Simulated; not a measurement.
# C2H8AlN: the cost of one run

Program: an electronic-structure code, Gaussian basis. Level of theory: PBE0-D4/def2-SVP. These are calculated values, not measurements.

16 further runs of the same task are left out: 16 set aside as unsound or not needed.

## (1) The system as given

The first end: 12 atoms, charge 0, spin multiplicity 1.

Atoms are counted from 1 here; the program's logs count them from 0.

Bond lengths: Al1–C2 1.977 Å, Al1–H3 1.608 Å, Al1–H4 1.608 Å, Al1–N5 2.026 Å, C2–H7 1.096 Å, C2–H8 1.096 Å, C2–H9 1.095 Å, N5–C6 1.264 Å, N5–H10 1.017 Å, C6–H11 1.087 Å, C6–H12 1.089 Å. Angles: C2–Al1–H3 118.0°, C2–Al1–H4 118.0°, C2–Al1–N5 102.1°, H3–Al1–H4 115.5°, H3–Al1–N5 98.6°, H4–Al1–N5 98.6°, Al1–C2–H7 113.3°, Al1–C2–H8 113.2°, Al1–C2–H9 109.7°, H7–C2–H8 107.9°, H7–C2–H9 106.1°, H8–C2–H9 106.1°, Al1–N5–C6 127.7°, Al1–N5–H10 117.6°, C6–N5–H10 114.7°, N5–C6–H11 118.6°, N5–C6–H12 122.6°, H11–C6–H12 118.9°.

As a file:

| atom | x (Å) | y (Å) | z (Å) |
| --- | --- | --- | --- |
| Al1 | 0.46903 | -0.86572 | 0.78712 |
| C2 | 1.66550 | 0.38655 | -0.16625 |
| H3 | 0.43649 | -2.39760 | 0.30002 |
| H4 | 0.23474 | -0.63526 | 2.36094 |
| N5 | -1.35770 | -0.29568 | 0.12090 |
| C6 | -1.62822 | 0.62670 | -0.69935 |
| H7 | 1.61684 | 0.28721 | -1.25660 |
| H8 | 1.48131 | 1.43711 | 0.08570 |
| H9 | 2.70638 | 0.18642 | 0.11043 |
| H10 | -2.16695 | -0.79850 | 0.47685 |
| H11 | -0.80946 | 1.20511 | -1.12024 |
| H12 | -2.64795 | 0.86385 | -0.99953 |

The second end:

```
atom     x (Å)     y (Å)     z (Å)
 Al1  -0.32962  -1.88909   1.21392
  C2   0.76282   1.34954  -0.74763
  H3   0.08894  -2.96739   0.13109
  H4  -0.58060  -2.19491   2.74769
  N5  -0.53323  -0.22066   0.66541
  C6  -0.35093   0.31994  -0.66626
  H7   0.86533   1.73909  -1.76414
  H8   0.55999   2.19578  -0.08464
  H9   1.71710   0.91047  -0.44681
 H10  -0.78625   0.49903   1.32848
 H11  -0.12914  -0.51052  -1.34468
 H12  -1.28442   0.76894  -1.03244
```

## (2) The band at PBE0-D4/def2-SVP

neb/in.yaml

```yaml
crystal:
  periodic: [false, false, false]
  atoms:
    - {symbol: Al, position_ang: [0.469029, -0.865722, 0.787123]}
    - {symbol: C, position_ang: [1.665496, 0.386550, -0.166248]}
    - {symbol: H, position_ang: [0.436488, -2.397605, 0.300025]}
    - {symbol: H, position_ang: [0.234743, -0.635260, 2.360936]}
    - {symbol: N, position_ang: [-1.357705, -0.295677, 0.120896]}
    - {symbol: C, position_ang: [-1.628224, 0.626703, -0.699346]}
    - {symbol: H, position_ang: [1.616838, 0.287213, -1.256597]}
    - {symbol: H, position_ang: [1.481308, 1.437111, 0.085702]}
    - {symbol: H, position_ang: [2.706377, 0.186421, 0.110429]}
    - {symbol: H, position_ang: [-2.166947, -0.798498, 0.476853]}
    - {symbol: H, position_ang: [-0.809456, 1.205112, -1.120245]}
    - {symbol: H, position_ang: [-2.647947, 0.863853, -0.999529]}
basis:
  gaussian: {orbitals: def2-SVP}
hamiltonian: {xc: pbe0, dispersion: d4}
neb:
  images: 5
  climbing: true
  max_iterations: 40
  initial_path: idpp
  final_atoms:
    - {symbol: Al, position_ang: [-0.329618, -1.889095, 1.213915]}
    - {symbol: C, position_ang: [0.762822, 1.349536, -0.747630]}
    - {symbol: H, position_ang: [0.088944, -2.967393, 0.131093]}
    - {symbol: H, position_ang: [-0.580603, -2.194912, 2.747689]}
    - {symbol: N, position_ang: [-0.533229, -0.220664, 0.665410]}
    - {symbol: C, position_ang: [-0.350935, 0.319937, -0.666257]}
    - {symbol: H, position_ang: [0.865327, 1.739088, -1.764140]}
    - {symbol: H, position_ang: [0.559991, 2.195784, -0.084639]}
    - {symbol: H, position_ang: [1.717103, 0.910474, -0.446805]}
    - {symbol: H, position_ang: [-0.786247, 0.499027, 1.328484]}
    - {symbol: H, position_ang: [-0.129137, -0.510524, -1.344684]}
    - {symbol: H, position_ang: [-1.284415, 0.768944, -1.032437]}
```

Launch:

```
> dft run in.yaml --threads 4 --pin off --events-out ev --progress --plain --max-ram 9574MiB
```

**Question.** How long does this run take on 4 threads of Arm Neoverse V2, shared host?

About 2.3 min.
